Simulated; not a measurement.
This session for a geometry optimisation of BrCl3Si, SMILES Cl[Si](Cl)(Cl)Br with the program's Python interface holds a mistake.

The cells in order, each with its output:

In [1]:
```python
import itertools

import dft as az
from ase import Atoms
from ase.data import atomic_numbers, covalent_radii
import numpy as np
```

In [2]:
```python
atoms = Atoms(["Cl", "Si", "Cl", "Cl", "Br"], positions=[
    (-0.8292, -0.2724, 1.8323),
    (-0.0082, 0.0043, -0.0069),
    (1.6171, -1.1812, -0.0504),
    (-1.2284, -0.7248, -1.3942),
    (0.4985, 2.1004, -0.4223),
])
system = az.Crystal.molecule_from_ase(atoms)
```

In [3]:
```python
setup = (
    system.calculation()
    .basis(gaussian="def2-SVP")
    .functional("r2SCAN")
    .kpoints(2, 2, 2)
)
symbols = [site.symbol for site in system.cartesian_sites]
start = np.array([site.position_ang for site in system.cartesian_sites], dtype=float)
summary = setup.relax(force_tolerance=0.02, max_steps=30).run(threads=1).report
end = np.array(summary["positions_ang"])
```
```text
Traceback (most recent call last):
  File "<cell 3>", line 9, in <module>
    summary = setup.relax(force_tolerance=0.02, max_steps=30).run(threads=1).report
              ~~~~~~~~~~~~~~~~~~~~~~~~~~~~~~~~~~~~~~~~~~~~~~~~~~~^^^^^^^^^^^
  ...
dft.RefusalError: invalid value for `basis.gaussian`: such a run doesn't read kpoints; remove what it names
```

Why does it end like this?

The fault: a molecule in a Gaussian basis takes no k-points. The cap on steps that the faulty run carried goes too. Mended:

```diff
--- before
+++ after
@@
     .functional("r2SCAN")
-    .kpoints(2, 2, 2)
 )
@@
 start = np.array([site.position_ang for site in system.cartesian_sites], dtype=float)
-summary = setup.relax(force_tolerance=0.02, max_steps=30).run(threads=1).report
+summary = setup.relax(force_tolerance=0.02).run(threads=1).report
 end = np.array(summary["positions_ang"])
```

Notebook, run cell by cell (the value of a cell's last expression is shown):

(earlier cells as before)

```python
setup = (
    system.calculation()
    .basis(gaussian="def2-SVP")
    .functional("r2SCAN")
)
symbols = [site.symbol for site in system.cartesian_sites]
start = np.array([site.position_ang for site in system.cartesian_sites], dtype=float)
summary = setup.relax(force_tolerance=0.02).run(threads=1).report
end = np.array(summary["positions_ang"])
```

    

```python
for key in ("converged", "free_energy_ev", "reference_energy_ev", "n_frozen", "n_occupied", "n_virtual"):
    print(f"{key:22s} {summary[key]}")
```

    converged              True
    free_energy_ev         -115471.515409324
    reference_energy_ev    -115471.515409324
    n_frozen               0
    n_occupied             [50, 50]
    n_virtual              [54, 54]

```python
# pairs closer than 1.2 times the sum of covalent radii, before or after
radius = [covalent_radii[atomic_numbers[s]] for s in symbols]
span = lambda where, i, j: np.linalg.norm(where[i] - where[j])
bonded = [(i, j) for i, j in itertools.combinations(range(len(symbols)), 2) if min(span(start, i, j), span(end, i, j)) < 1.2 * (radius[i] + radius[j])]
print("pair        before    after (A)")
for i, j in bonded:
    print(f"{symbols[i]}{i}-{symbols[j]}{j}".ljust(10), f"{span(start, i, j):8.4f} {span(end, i, j):8.4f}")
```

    pair        before    after (A)
    Cl0-Si1      2.0330   2.0428
    Si1-Cl2      2.0122   2.0428
    Si1-Cl3      1.9862   2.0428
    Si1-Br4      2.1961   2.1990

Total energies depend on the basis set; only differences at equal settings carry meaning. The end point is the stationary point reached from this start; no frequency run checks that it is a minimum, and the basis set is modest. The whole script took 62 s on 1 thread of Arm Neoverse N1, with other jobs on the host, peak memory 0.25 GiB.

(Lines on the test bed's own set-up are left out of the output.)
